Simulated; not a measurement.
# CaV: a trial structure relaxed, part 2 of 2

Where does CaV go from the start given, CuPt (L1_1) type (R-3m, No. 166)?

DFT PBE, scalar-relativistic, plane waves, PAW.

**4. Full relaxation**

input.yaml

```yaml
crystal:
  lattice:
    - [1.6755251822, 0.967364915, 5.1751776018]
    - [-1.6755251822, 0.967364915, 5.1751776018]
    - [0.0, -1.9347298299, 5.1751776018]
  atoms:
    - { symbol: Ca, position: [0.0, 0.0, 0.0] }
    - { symbol: V, position: [0.5, 0.5, 0.5], spin: 2.98 }
basis:
  ecutwfc: 420
kpoints:
  mp_grid: { grid: [18, 18, 18] }
hamiltonian:
  xc: pbe
scf:
  occupations: { method: gaussian, width: 0.1 }
output:
  forces: true
  stress: true
  eigenvalues: true
  populations: true
magnetization:
  spin_polarized: true
relax:
  adjacent_minimum: "off"
  f_tol: 0.01
  max_steps: 80
  cell: { stress_tol: 0.05 }
```

On the command line:

```sh
> dft run input.yaml --threads 1 --pin off --max-ram 2560MiB --backend cpu --events-out ev --progress --plain --runs-dir out
```

Output:

```text
Warning: RAYON_NUM_THREADS=1 ignored (pool sized by the plan → 1); use --threads N
basis.fft_grid_basis auto: the FFT boxes are laid along the combinations [[1, 0, -1], [0, 1, -1], [0, 0, 1]] of the cell's own vectors, 3.351, 3.351 and 5.525 Å long. The dense box has 24×24×40 points. Along the cell's own vectors, as sized, it would have 40×40×40, 2.78 times as many. Of the 12 symmetry operations that the crystal satisfies within crystal.symmetry.tolerance (time reversal apart; of a slab, those that keep its plane) the dense box along the cell's own vectors carries 12, and the one as laid loses 8 of those. basis.fft_grid_basis: typed keeps the cell's own vectors: state it where this run's energies or levels are differenced outside the engine with another run's, or held beside a run that keeps those vectors.
Engine: dft, aarch64-unknown-linux-gnu
Pseudopotentials: kind: paw
Pseudopotential: Ca, paw, valence charge 10, recommended cutoff 420 eV (normal), Ca.paw
Pseudopotential: V, paw, valence charge 13, recommended cutoff 420 eV (normal), V.paw
Functional definition: PBE
  parameter kappa = 0.804
  parameter beta = 0.06672455060314922
  exchange = pbe_x(kappa = kappa, mu = beta*pi^2/3)
  correlation = pbe_c(beta = beta)
Crystal: 2 atoms, lattice volume = 50.329 Å³
Basis set: ecut = 420 eV, 1001 PW (Γ), FFT grids on a1−a3, a2−a3, a3, exchange–correlation on 48×48×80 points (8 copies of the dense FFT grid, shifted against one another)
Bands: 17, of which v1, the nominal top of the filled ones, is band 12 counted from 1 (11 counted from 0)
Symmetry: 12 space group operations
Space group: R-3m (ITA 166), of the structure as read, at distance tolerance 3.7e-5 Å
Magnetic group: BNS 166.97 (UNI 1327), of the structure as read, at distance tolerance 3.7e-5 Å
k-points: 580 of 5832
Non-local potential: Ca, projectors of the file, l = 0: 3, l = 1: 2, l = 2: 2
Non-local potential: V, projectors of the file, l = 0: 3, l = 1: 2, l = 2: 3, l = 3: 1
PAW form: soft (Blöchl's): semilocal exchange-correlation on the pseudo side does not see the compensation charge
PAW one-centre angular grid: Ca, 110 points (default); XC on 64 Gauss nodes
PAW one-centre angular grid: V, 590 points (default); XC on 64 Gauss nodes
Initial density: superposition of atomic densities (chi_scale 0.1, normalization cell)
Starting moments: Σ|m| = 2.98 μB on 1 of 2 sites
Initial wavefunctions: pseudopotential atomic-orbital guess
Functional: x = pbe(κ = 0.804, μ = 0.2195149727645171), c = pbe(β = 0.06672455060314922)
iter 1 solved again at ethr=4.08e-4 eV; its pass at ethr=3.10e-3 eV (dr2=9.37e-2 eV) is discarded
SCF iter   1: F=—  HF=-4727.030628 eV  |F-HF|=—  |Δ(HF+E_count)|=         —  Δρ=2.13e-2 (↑2.13e-2 ↓1.15e-2)  dr2=1.05e-1  dr2_m=1.07e-1  M=2.958 μB ∫|m|=3.058 μB  β_m=0.30  ethr=4.08e-4  ⟨swp⟩=1.0  Hψ=139160  notcnv=0
Mixer restart at iter 1: flushing history
eigensolver tolerance schedule calibrated: the retry pair's looser diagonalisation under-reported the residual by θ = 0.11 (0.12/decade); ethr = c·dr2/N_el runs at the constant in force after the calibration composes with the one it found (an armed cap, an earlier calibration), c = 6.5e-2
preconditioner: auto → Kerker (q_TF=auto, 2.394 Å⁻¹)  [metal: Δε(μ)=0.001 eV  Ē_g=3.195 eV  σ=0.100 eV  W_gap=0.00  n_scr=14 (ndim 8)  ℏωp=13.8 eV  f_vac=0.000  D(μ)=3.03/eV (n_scr^D=28)]
spin=Collinear: Kerker preconditioning applied to the charge; magnetization (m = ρ↑ − ρ↓) channel mixes plain (no charge-response kernel on spin).
SCF iter   2: F=—  HF=-4727.235216 eV  |F-HF|=—  |Δ(HF+E_count)|=         —  Δρ=3.03e-2 (↑3.03e-2 ↓1.42e-2)  dr2=2.22e-1  dr2_m=2.16e-1  M=2.675 μB ∫|m|=2.762 μB  β_m=1.00  ethr=2.97e-4  ⟨swp⟩=2.2  Hψ=28950  notcnv=1  defer=1
Mixer restart at iter 2: flushing history
SCF iter   3: F=—  HF=-4727.214628 eV  |F-HF|=—  |Δ(HF+E_count)|=   2.06e-2  Δρ=4.12e-2 (↑4.12e-2 ↓5.69e-3)  dr2=1.04e0  dr2_m=2.17e-1  M=3.113 μB ∫|m|=3.273 μB  β_m=0.30  ethr=1.41e-4  ⟨swp⟩=2.7  Hψ=44202  notcnv=0  defer=3
SCF iter   4: F=—  HF=-4727.289710 eV  |F-HF|=—  |Δ(HF+E_count)|=   7.51e-2  Δρ=1.77e-2 (↑1.77e-2 ↓2.94e-3)  dr2=2.82e-1  dr2_m=4.06e-2  M=3.049 μB ∫|m|=3.210 μB  β_m=0.41  ethr=1.41e-4  ⟨swp⟩=2.0  Hψ=45490  notcnv=0  defer=416
SCF iter   5: F=—  HF=-4727.326457 eV  |F-HF|=—  |Δ(HF+E_count)|=   3.67e-2  Δρ=3.76e-3 (↑3.76e-3 ↓1.82e-3)  dr2=3.93e-2  dr2_m=1.46e-3  M=3.035 μB ∫|m|=3.206 μB  β_m=0.67  ethr=1.41e-4  ⟨swp⟩=2.1  Hψ=38208  notcnv=0  defer=495
SCF iter   6: F=—  HF=-4727.318618 eV  |F-HF|=—  |Δ(HF+E_count)|=   7.84e-3  Δρ=3.29e-3 (↑3.29e-3 ↓6.90e-4)  dr2=5.12e-3  dr2_m=1.39e-3  M=3.042 μB ∫|m|=3.244 μB  β_m=0.83  ethr=1.11e-4  ⟨swp⟩=2.0  Hψ=32495  notcnv=0  defer=570
SCF iter   7: F=—  HF=-4727.322119 eV  |F-HF|=—  |Δ(HF+E_count)|=   3.50e-3  Δρ=7.91e-4 (↑7.91e-4 ↓2.85e-4)  dr2=4.52e-4  dr2_m=5.77e-5  M=3.040 μB ∫|m|=3.249 μB  β_m=0.92  ethr=1.45e-5  ⟨swp⟩=2.0  Hψ=27271  notcnv=0  defer=572
SCF iter   8: F=—  HF=-4727.322303 eV  |F-HF|=—  |Δ(HF+E_count)|=   1.84e-4  Δρ=3.16e-4 (↑3.16e-4 ↓9.08e-5)  dr2=6.33e-5  dr2_m=1.14e-5  M=3.040 μB ∫|m|=3.256 μB  β_m=0.96  ethr=1.28e-6  ⟨swp⟩=2.0  Hψ=32238  notcnv=0  defer=625
SCF iter   9: F=—  HF=-4727.322318 eV  |F-HF|=—  |Δ(HF+E_count)|=   1.51e-5  Δρ=5.73e-5 (↑5.73e-5 ↓4.64e-5)  dr2=1.94e-6  dr2_m=8.61e-7  M=3.039 μB ∫|m|=3.257 μB  β_m=0.98  ethr=1.79e-7  ⟨swp⟩=2.5  Hψ=27063  notcnv=0  defer=618
SCF iter  10: F=—  HF=-4727.322321 eV  |F-HF|=—  |Δ(HF+E_count)|=   3.37e-6  Δρ=1.61e-5 (↑1.50e-5 ↓1.61e-5)  dr2=6.54e-7  dr2_m=4.26e-8  M=3.038 μB ∫|m|=3.258 μB  β_m=0.99  ethr=5.49e-9  ⟨swp⟩=2.1  Hψ=30745  notcnv=0  defer=617
SCF iter  11: F=—  HF=-4727.322322 eV  |F-HF|=—  |Δ(HF+E_count)|=   2.34e-7  Δρ=3.22e-6 (↑2.49e-6 ↓3.22e-6)  dr2=1.52e-8  dr2_m=1.67e-9  M=3.038 μB ∫|m|=3.258 μB  β_m=0.99  ethr=1.85e-9  ⟨swp⟩=2.0  Hψ=23824  notcnv=0  defer=617
SCF iter  12: F=-4727.322322 eV  HF=-4727.322322 eV  |F-HF|=1.88e-9  |Δ(HF+E_count)|=   1.23e-8  Δρ=1.48e-6 (↑1.48e-6 ↓8.56e-7)  dr2=3.15e-9  dr2_m=1.75e-10  M=3.038 μB ∫|m|=3.258 μB  ethr=4.30e-11  ⟨swp⟩=3.4  Hψ=66192  notcnv=0
SCF 1 converged in 12 iterations: F = -4727.322322 eV  dr2 = 3.15e-9
relax step   1: F+E_penalty+E_count = -4727.32232167 eV  Δ(F+E_penalty+E_count) = +0.000e0 eV  max|allowed force component| = 1.721e-28 eV/Å  Δτ_max = 0.0000 Å  P = +0.190 GPa  Ω = 50.329 Å³  (12 SCF iters, dr2 threshold 1.00e-7 eV, accepted)
Crystal: 2 atoms, lattice volume = 50.553 Å³
Initial density: handed on by an earlier stage of this run
Starting moments: Σ|m| = 2.98 μB on 1 of 2 sites; this step starts from the density that it was given
Initial wavefunctions: those handed on with the density
iter 1 solved again at ethr=1.08e-7 eV; its pass at ethr=3.10e-3 eV (dr2=2.48e-5 eV) is discarded
SCF iter   1: F=—  HF=-4727.322454 eV  |F-HF|=—  |Δ(HF+E_count)|=         —  Δρ=4.17e-4 (↑4.17e-4 ↓2.12e-4)  dr2=2.95e-5  dr2_m=4.48e-5  M=3.042 μB ∫|m|=3.264 μB  β_m=0.65  ethr=1.08e-7  ⟨swp⟩=2.1  Hψ=120855  notcnv=0
preconditioner: auto → none  [metal: Δε(μ)=0.003 eV  Ē_g=3.118 eV  σ=0.100 eV  W_gap=0.02  n_scr=2 (ndim 8)  ℏωp=13.8 eV  f_vac=0.000  D(μ)=1.06/eV (n_scr^D=2)]
SCF iter   2: F=—  HF=-4727.322444 eV  |F-HF|=—  |Δ(HF+E_count)|=   1.06e-5  Δρ=1.27e-4 (↑1.11e-4 ↓1.27e-4)  dr2=2.42e-5  dr2_m=1.27e-6  M=3.042 μB ∫|m|=3.263 μB  β_m=0.41  ethr=1.08e-7  ⟨swp⟩=2.0  Hψ=33449  notcnv=0
SCF iter   3: F=—  HF=-4727.322451 eV  |F-HF|=—  |Δ(HF+E_count)|=   7.04e-6  Δρ=1.05e-4 (↑1.05e-4 ↓8.11e-5)  dr2=5.76e-7  dr2_m=3.94e-6  M=3.042 μB ∫|m|=3.263 μB  β_m=0.50  ethr=1.05e-7  ⟨swp⟩=2.0  Hψ=30791  notcnv=0
SCF iter   4: F=—  HF=-4727.322452 eV  |F-HF|=—  |Δ(HF+E_count)|=   1.65e-6  Δρ=3.16e-5 (↑3.02e-5 ↓3.16e-5)  dr2=3.38e-7  dr2_m=4.21e-7  M=3.042 μB ∫|m|=3.263 μB  β_m=0.46  ethr=2.50e-9  ⟨swp⟩=2.0  Hψ=32018  notcnv=0
SCF iter   5: F=—  HF=-4727.322453 eV  |F-HF|=—  |Δ(HF+E_count)|=   6.01e-7  Δρ=7.20e-6 (↑6.72e-6 ↓7.20e-6)  dr2=4.64e-8  dr2_m=1.71e-8  M=3.042 μB ∫|m|=3.263 μB  β_m=0.73  ethr=1.47e-9  ⟨swp⟩=2.0  Hψ=23952  notcnv=0
SCF iter   6: F=—  HF=-4727.322453 eV  |F-HF|=—  |Δ(HF+E_count)|=   3.40e-7  Δρ=1.92e-6 (↑1.92e-6 ↓1.35e-6)  dr2=4.29e-9  dr2_m=6.31e-10  M=3.042 μB ∫|m|=3.263 μB  β_m=0.86  ethr=2.02e-10  ⟨swp⟩=2.1  Hψ=31212  notcnv=0
SCF iter   7: F=-4727.322453 eV  HF=-4727.322453 eV  |F-HF|=6.37e-8  |Δ(HF+E_count)|=   3.83e-8  Δρ=7.16e-6 (↑7.16e-6 ↓1.65e-6)  dr2=7.12e-8  dr2_m=3.90e-9  M=3.042 μB ∫|m|=3.263 μB  ethr=1.86e-11  ⟨swp⟩=1.2  Hψ=55579  notcnv=0
SCF 2 converged in 7 iterations: F = -4727.322453 eV  dr2 = 7.12e-8
relax step   2: F+E_penalty+E_count = -4727.32245318 eV  Δ(F+E_penalty+E_count) = -1.315e-4 eV  max|allowed force component| = 1.388e-28 eV/Å  Δτ_max = 0.0000 Å  P = +0.034 GPa  Ω = 50.553 Å³  energy of the carried Pulay correction = -2.600e-5 eV  (7 SCF iters, dr2 threshold 9.79e-8 eV, accepted)
Initial wavefunctions: pseudopotential atomic-orbital guess (no wavefunctions were taken with the density)
iter 1 solved again at ethr=2.53e-6 eV; its pass at ethr=3.10e-3 eV (dr2=5.82e-4 eV) is discarded
SCF iter   1: F=—  HF=-4727.322474 eV  |F-HF|=—  |Δ(HF+E_count)|=         —  Δρ=1.55e-5 (↑1.55e-5 ↓8.74e-6)  dr2=9.45e-9  dr2_m=7.01e-9  M=3.042 μB ∫|m|=3.263 μB  β_m=0.65  ethr=2.53e-6  ⟨swp⟩=2.6  Hψ=154637  notcnv=0
eigensolver tolerance schedule: the retry pair's looser diagonalisation over-reported the residual by 61653.43 of it (diagonalisation noise at an unbounded share of the residual, at the tolerance the schedule requests for it); recorded, not acted on — ethr = c·dr2/N_el stays at c = 1.0e-1
SCF iter   2: F=—  HF=-4727.322478 eV  |F-HF|=—  |Δ(HF+E_count)|=   3.89e-6  Δρ=5.56e-6 (↑5.56e-6 ↓3.09e-6)  dr2=1.93e-9  dr2_m=1.04e-9  M=3.042 μB ∫|m|=3.263 μB  β_m=0.56  ethr=4.11e-11  ⟨swp⟩=2.7  Hψ=39927  notcnv=0
SCF iter   3: F=—  HF=-4727.322478 eV  |F-HF|=—  |Δ(HF+E_count)|=   2.07e-7  Δρ=2.54e-6 (↑2.54e-6 ↓1.29e-6)  dr2=1.19e-9  dr2_m=3.15e-10  M=3.042 μB ∫|m|=3.263 μB  β_m=0.54  ethr=8.37e-12  ⟨swp⟩=2.0  Hψ=30739  notcnv=0
SCF iter   4: F=—  HF=-4727.322478 eV  |F-HF|=—  |Δ(HF+E_count)|=   4.49e-8  Δρ=4.33e-7 (↑4.33e-7 ↓2.78e-7)  dr2=3.51e-11  dr2_m=4.46e-11  M=3.042 μB ∫|m|=3.263 μB  β_m=0.70  ethr=5.18e-12  ⟨swp⟩=2.2  Hψ=30013  notcnv=0
SCF iter   5: F=—  HF=-4727.322478 eV  |F-HF|=—  |Δ(HF+E_count)|=  2.51e-10  Δρ=3.56e-7 (↑3.56e-7 ↓7.44e-8)  dr2=9.87e-11  dr2_m=1.89e-11  M=3.042 μB ∫|m|=3.263 μB  β_m=0.70  ethr=1.00e-12  ⟨swp⟩=2.0  Hψ=23065  notcnv=0
SCF iter   6: F=—  HF=-4727.322478 eV  |F-HF|=—  |Δ(HF+E_count)|=  1.82e-10  Δρ=1.69e-7 (↑1.69e-7 ↓8.40e-8)  dr2=1.07e-11  dr2_m=5.34e-12  M=3.042 μB ∫|m|=3.263 μB  β_m=0.64  ethr=1.00e-12  ⟨swp⟩=2.0  Hψ=23849  notcnv=0
SCF iter   7: F=-4727.322478 eV  HF=-4727.322478 eV  |F-HF|=1.82e-12  |Δ(HF+E_count)|=  2.64e-11  Δρ=3.03e-8 (↑3.03e-8 ↓2.03e-8)  dr2=8.41e-13  dr2_m=9.40e-14  M=3.042 μB ∫|m|=3.263 μB  ethr=1.00e-12  ⟨swp⟩=3.8  Hψ=74873  notcnv=0
SCF 3 converged in 7 iterations: F = -4727.322478 eV  dr2 = 8.41e-13
relax step   3: F+E_penalty+E_count = -4727.32247849 eV  Δ(F+E_penalty+E_count) = -2.531e-5 eV  max|allowed force component| = 1.388e-28 eV/Å  Δτ_max = 0.0000 Å  P = +0.034 GPa  Ω = 50.553 Å³  stress off target by 4.13e-2 GPa  SCF on the basis re-selected at this cell (its energy is not comparable with the rows above)  (7 SCF iters)
basis re-selected at this cell: Δ(F+E_penalty+E_count) = -2.531e-5 eV, ΔP = +0.001 GPa vs the last step (what re-selecting the basis moved, of the pressure what is left beyond the Pulay correction that the steps carried, after the strain that the cell walked since its last selection, with what the two solves' SCF thresholds leave and, on support functions, any second-order correction that the steps lacked; it is no measure of the basis error at this ecutwfc). This SCF's stress stands 4.13e-2 GPa from its target on what of the cell is left free (relax.cell.stress_tol is 5.00e-2 GPa) and its largest allowed force component is 1.39e-28 eV/Å (relax.f_tol is 1.00e-2 eV/Å): within both
SCF converged after 7 iterations
Magnetization: 3.0415 μB (13.0208 up, 9.9792 down)
Absolute magnetization: 3.2671 μB (∫|ρ↑−ρ↓|, with the PAW one-centre terms)
Spin contamination: 0.1083 ħ² per cell (⟨S²⟩ above its minimum at these occupations)
Per-site moments (μB) at R_I (Å): [(0.006697738253813282, 1.3345924611411166), (2.701977076910232, 1.3345924611411166)]
Free energy (F): -4727.322478 eV
Harris-Foulkes:  -4727.322478 eV  (|F-HF|=1.82e-12)
Internal energy: -4727.317179 eV  (E = F + TS)
E sigma→0 (E₀):  -4727.319829 eV
Entropy (-TS):   -0.005300 eV (-2.650 meV/atom)
Fermi energy:    8.613762 eV
--- Per-component energies (eV) ---
  E_band       = -377.546572
  E_kinetic    = 610.200535
  E_local      = -2059.241726  (includes V_loc(G=0)·N_el)
  E_nonlocal   = 24.176622
  E_hartree    = 823.128758
  E_xc         = -264.649195
  E_vxc        = -332.427789  (∫ρ·V_xc dr)
  E_paw        = -1974.060057  (= ΣΔE_a)
  E_vpaw       = -266.511966  (= ΣTr[D̂ρ^β])
  E_aug_tail   = 0.000268  (compensation charges beyond the density's cutoff)
  E_ewald      = -1886.872386
  E_smearing   = -0.005300  (= −TS)
  E_closure    = -0.000000  (closes the sum)
  Σ components = -4727.322478   (vs F -4727.322478, Δ=0.00e0)
--- Forces (eV/Å), atoms counted from 1 ---
  atom   1  Ca    -0.00000000     0.00000000     0.00000000
  atom   2  V     -0.00000000     0.00000000    -0.00000000
  max |Σ_I F_I| component: 2.61e-28 eV/Å
--- Stress (GPa, compression-positive) ---
        0.041264       0.000000       0.000000
        0.000000       0.041264      -0.000000
        0.000000      -0.000000       0.019806
  P = ⅓ Tr σ = 0.0341 GPa (0.341 kbar)
--- Band table (eV; the first three rows and the last of 1160) ---
  k-point 0 ↑: bands = ["-56.3240", "-32.2858", "-30.1628", "-30.1511", "-30.1511", "-13.3051", "-13.1162", "-13.1162", "3.2739", "6.6634", "8.0563", "8.0563", "8.7202", "8.7202", "9.0635", "9.9053", "12.1777"]
  k-point 1 ↑: bands = ["-56.3238", "-32.2838", "-30.1625", "-30.1530", "-30.1516", "-13.3029", "-13.1315", "-13.1196", "3.3406", "6.7061", "8.0288", "8.0798", "8.5720", "8.7228", "9.1778", "9.9496", "12.0976"]
  k-point 2 ↑: bands = ["-56.3232", "-32.2782", "-30.1617", "-30.1586", "-30.1530", "-13.2963", "-13.1751", "-13.1293", "3.5379", "6.8275", "7.9517", "8.1463", "8.3315", "8.7330", "9.3128", "10.0791", "11.8863"]
  k-point 579 ↓: bands = ["-53.9187", "-32.2874", "-27.8400", "-27.8400", "-27.6204", "-13.2788", "-13.1346", "-13.1346", "5.4708", "5.5027", "9.8418", "10.2087", "10.2087", "10.8985", "11.1387", "11.1387", "11.8001"]
--- Relaxed structure (2 steps of the walk, 2 accepted, 1 SCFs on fresh bases) ---
  F+E_penalty+E_count = -4727.32247849 eV   max|allowed force component| = 1.388e-28 eV/Å   (the final SCF, on the basis selected at the relaxed cell)
  cell:  # Å, volume = 50.5528 Å³
    - [1.6781855031517092, 0.9689008520114545, 5.18172953333136]
    - [-1.6781855031517092, 0.9689008520114545, 5.18172953333136]
    - [8.832676553354652e-35, -1.9378017039728463, 5.181729533340722]
  atoms:
    - { symbol: Ca, position: [-4.498053961357649e-35, 4.601746838489958e-35, -1.0369287713212153e-36] }
    - { symbol: V, position: [0.49999999999999994, 0.49999999999999994, 0.49999999999999994] }
--- Löwdin populations: 2 sites ---
  site symbol       q [e]    m [muB]
     0     Ca      9.0913    -0.1216
     1      V     13.1779     3.0395
  spilling = 0.031770 (of n_electrons = 23.000000)
```

It took 2.6 min on 1 thread of Arm Neoverse V2, shared host; peak memory 0.99 GiB.

The steps of the relaxation:

```csv
step,E - E(step 1) (eV/cell),largest force component (eV/Å),pressure (GPa),volume (Å³)
1,0.0000,0.0000,0.19,50.33
2,-0.0001,0.0000,0.03,50.55
3,-0.0002,0.0000,0.03,50.55
```

Step 1 is the start. Step 3 repeats the geometry before it on a plane-wave basis chosen anew for that cell, so its energy need not be comparable with the rows above.

Lengths and angles in the start's conventional setting:

|  | before | after | change |
| --- | --- | --- | --- |
| a (Å) | 3.351 | 3.356 | +0.2 % |
| b (Å) | 3.351 | 3.356 | +0.2 % |
| c (Å) | 15.526 | 15.545 | +0.1 % |
| volume (Å³/atom) | 25.16 | 25.28 | +0.4 % |
| shortest distance (Å) | 3.231 | 3.235 | +0.1 % |
| space group (0.01 Å) | R-3m | R-3m | same |

Forces and stress were held to the start's 12 operations: a distortion of lower symmetry was not tested.

Site by site:

| atom | moment in the atom's sphere (μB) | Löwdin electrons |
| --- | --- | --- |
| Ca1 | 0.01 | 9.09 |
| V2 | 2.70 | 13.18 |

The Löwdin counts miss 0.73 of the 23 electrons, which the atomic orbitals do not span, so they are no charges.

**5. Results**

What follows sums up all 2 parts. Changes of volume or cell count from the first structure of part 1.

Formation energies count from the elements, computed with the same settings in runs not shown here.

| quantity | value |
| --- | --- |
| cell (conventional) | a = 3.356 Å, b = 3.356 Å, c = 15.545 Å, α = 90.00°, β = 90.00°, γ = 120.00° |
| space group | R-3m (No. 166) |
| volume | 25.28 Å³/atom |
| gap on the mesh | none (metal) |
| formation energy from the elements | +0.976 eV/atom |
| largest moment | 2.70 μB |

**Reading.** The space group stayed R-3m, and from the first guess the volume went from 19.94 to 25.28 Å³/atom. The formation energy of +0.98 eV/atom is positive, so the elements lie lower than this structure; another structure of the compound can lie lower.
